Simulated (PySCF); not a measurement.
# Si4H9SeCl: electronic excitations

Aim: predict the electronic excitations of Si4H9SeCl (`[SiH3][Se][Si]([SiH3])([SiH3])Cl`).

Computed with PySCF 2.14.0, with density-fitted response routines of our own, on a single molecule in the gas phase. Atoms are numbered from 0 throughout.

**1. Starting geometry**

15 atoms, charge 0, multiplicity 1; geometry from: GFN2-xTB.

Bonds of the start (Å): Si0–Se1 2.27, Se1–Si2 2.38, Si2–Si3 2.35, Si2–Si4 2.35, Si2–Cl5 2.07, Si0–H6 1.46, Si0–H7 1.46, Si0–H8 1.45, Si3–H9 1.46, Si3–H10 1.47, Si3–H11 1.46, Si4–H12 1.47, Si4–H13 1.46, Si4–H14 1.46.

**2. Ultraviolet spectrum: CAM-B3LYP/def2-SVPD**

What the job is given:

```
{"job": {"kind": "uv", "xc": "CAM-B3LYP", "basis": "def2-SVPD", "nstates": 8, "ntriplets": 3}, "charge": 0, "multiplicity": 1}
Si     2.884026     0.381274     0.799396
Se     1.098508    -0.932551     1.267040
Si    -0.490572    -0.371811    -0.414427
Si    -2.060529    -2.120102    -0.277580
Si    -0.980335     1.919399    -0.181487
Cl     0.523352    -0.568680    -2.203525
H      3.203299     0.233816    -0.614544
H      2.514505     1.759829     1.109026
H      3.931999    -0.129258     1.666616
H     -2.735270    -2.073559     1.018715
H     -3.064406    -1.905457    -1.323961
H     -1.496424    -3.457914    -0.464117
H      0.145678     2.798753    -0.513806
H     -1.391506     2.218938     1.189879
H     -2.086740     2.255311    -1.079138
```

Level: TDDFT CAM-B3LYP/def2-SVPD, vertical, gas phase, core orbitals frozen in the response.

The run is started by

```bash
$ OMP_NUM_THREADS=1 python probes_run.py task.json out
```

One launch serves the whole session: the jobs run in the order shown.

The program printed:

```text
coarse grid: 61544 points
cycle   1  E = -4024.5150271465  dE = -8.640e-01  |g| = 3.924e-01  |ddm| = 4.524e+00
cycle   2  E = -4024.5296185793  dE = -1.459e-02  |g| = 3.519e-01  |ddm| = 1.461e+00
cycle   3  E = -4024.5699762162  dE = -4.036e-02  |g| = 5.934e-02  |ddm| = 7.701e-01
cycle   4  E = -4024.5708115938  dE = -8.354e-04  |g| = 1.553e-02  |ddm| = 1.188e-01
cycle   5  E = -4024.5708851441  dE = -7.355e-05  |g| = 3.289e-03  |ddm| = 4.806e-02
cycle   6  E = -4024.5708894077  dE = -4.264e-06  |g| = 8.184e-04  |ddm| = 8.978e-03
final grid: 120872 points
cycle   7  E = -4024.5708279145  dE = -2.428e-07  |g| = 6.364e-04  |ddm| = 4.431e-03
cycle   8  E = -4024.5708279585  dE = -4.399e-08  |g| = 5.551e-04  |ddm| = 2.321e-03
cycle   9  E = -4024.5708280678  dE = -1.093e-07  |g| = 4.924e-05  |ddm| = 1.088e-03
cycle  10  E = -4024.5708280690  dE = -1.248e-09  |g| = 2.452e-05  |ddm| = 1.409e-04
cycle  11  E = -4024.5708280694  dE = -4.075e-10  |g| = 3.401e-06  |ddm| = 1.042e-04
converged SCF energy = -4024.5708280694

Static polarisability (au): isotropic 158.900, principal 137.025 155.863 183.810

Singlet excitations
state   eV       nm        f      main configurations
  1   4.8323    256.6   0.00611   H->L+1 0.45, H->L 0.37, H->L+2 0.14
  2   5.0521    245.4   0.00974   H->L+1 0.47, H->L 0.43
  3   5.3249    232.8   0.00482   H->L+2 0.55, H->L+3 0.20, H->L 0.13
  4   5.9122    209.7   0.00529   H-1->L 0.42, H-1->L+1 0.31, H->L+4 0.08
  5   6.0163    206.1   0.04151   H-1->L 0.31, H-2->L+1 0.21, H->L+3 0.19
  6   6.0336    205.5   0.01557   H-1->L+1 0.45, H->L+4 0.30
  7   6.1865    200.4   0.04334   H-2->L 0.66, H-2->L+1 0.14
  8   6.2212    199.3   0.03177   H->L+4 0.34, H->L+3 0.26

Triplet excitations (Tamm-Dancoff, eV): 4.4292 4.7751 5.0345
```

Wall time 3.6 min (1 thread of Intel Xeon at 2.50GHz, shared host); peak memory 1.1 GiB.

The orbitals next to the gap, with their largest atomic shares:

```tsv
orbital	eV	atoms
HOMO−3	-10.29	Se1 37 %, Cl5 18 %, Si0 16 %
HOMO−2	-9.49	Cl5 23 %, Si2 22 %, Si3 20 %
HOMO−1	-9.10	Se1 45 %, Cl5 16 %, Si2 14 %
HOMO	-8.06	Se1 71 %, Si0 9 %, Si2 7 %
LUMO	-0.20	Si2 28 %, Si4 19 %, Si3 19 %
LUMO+1	-0.01	Si2 27 %, Se1 18 %, Si3 12 %
LUMO+2	0.35	Se1 19 %, Cl5 15 %, Si2 13 %
```

With each of the 8 states as a Gaussian band of 0.4 eV half-width at 1/e, the curve within the window shown has maxima at 245 nm (ε 710), 203 nm (ε 5,300) L/(mol cm). Beyond the last state computed it falls off for lack of states. The curve at chosen wavelengths:

(nm, ε (L/mol/cm)): (190, 2110), (194, 3503), (198, 4705), (202, 5246), (206, 4968), (210, 4082), (214, 2977), (219, 1783), (223, 1156), (227, 814), (231, 678), (235, 657), (239, 682), (243, 706), (247, 705), (251, 673), (255, 610), (259, 528), (263, 436), (268, 323), (272, 243), (276, 176), (280, 123), (284, 84), (288, 55), (292, 35)

Leading natural transition orbitals of singlet state 7: the hole lies on Cl5 24 %; Se1 23 %; Si2 21 %; the particle on Si2 35 %; Cl5 12 %; Si3, Si4 about 8 % each.

Leading natural transition orbitals of singlet state 1: the hole lies on Se1 78 %; the particle on Si2 34 %; Se1 25 %; H8 7 %.

Ground-state properties from the same run:

```tsv
property	computed
dipole moment (D)	1.12
polarisability (Å³)	23.55
HOMO–LUMO gap (eV)	7.86
−ε(HOMO) (eV)	8.06
```

The fields below are evaluated on a grid from the run's orbitals.

Frontier orbitals at CAM-B3LYP/def2-SVPD, with the share of their density that lies nearest to each atom:

```tsv
orbital	energy (eV)	lies on
HOMO	-8.06	Se1 77 %
LUMO	-0.20	Si2 27 %; H11, H12 about 11 % each; Si3, Si4 about 10 % each
```

ELF in a plane through or near 4 of the atoms.

Ten even steps from '0' (0.00) to '9' (1.00):
```
0000000000000000000000000000
0000000000000000000000000000
0000000000000013530000000000
0000000001321169996000000000
0000000029997399999200000000
0000000049999118996000000000
0000000007996232630000000000
0000023100465468620000000000
0000269950003898751016972000
0000168862002416076379998100
0000025322113446288369998200
0000011231435631693315984000
0000243003556632363114210000
0001466322467630018999400000
0001454200367630019999710000
0000000000134400008999500000
0000000000000000000331000000
0000000000000000000000000000
0000000000000000000000000000
0000000000000000000000000000
```
The map spans 12.8 Å across and 11.3 Å up, centred on the molecule. Atoms in the plane (x, y in Å): Si2 (0.7, -0.1), H11 (2.9, -2.4), H12 (-1.3, 2.5), H14 (1.0, 3.0).

On the surface of density 0.002 e/bohr³ the electrostatic potential runs from -0.74 V near Se1 to 1.42 V near Si2.

**3. What came out**

| quantity | value |
| --- | --- |
| lowest singlet (CAM-B3LYP/def2-SVPD) | 4.83 eV (257 nm), f = 0.006 |
| brightest single state of those computed | state 7, 6.19 eV, f = 0.043 |
| lowest triplet | 4.43 eV |
| surface potential, least and greatest | -0.74 V and 1.42 V |

The lowest triplet lies 0.40 eV below the lowest singlet (triplets in Tamm-Dancoff, singlets in full TDDFT).
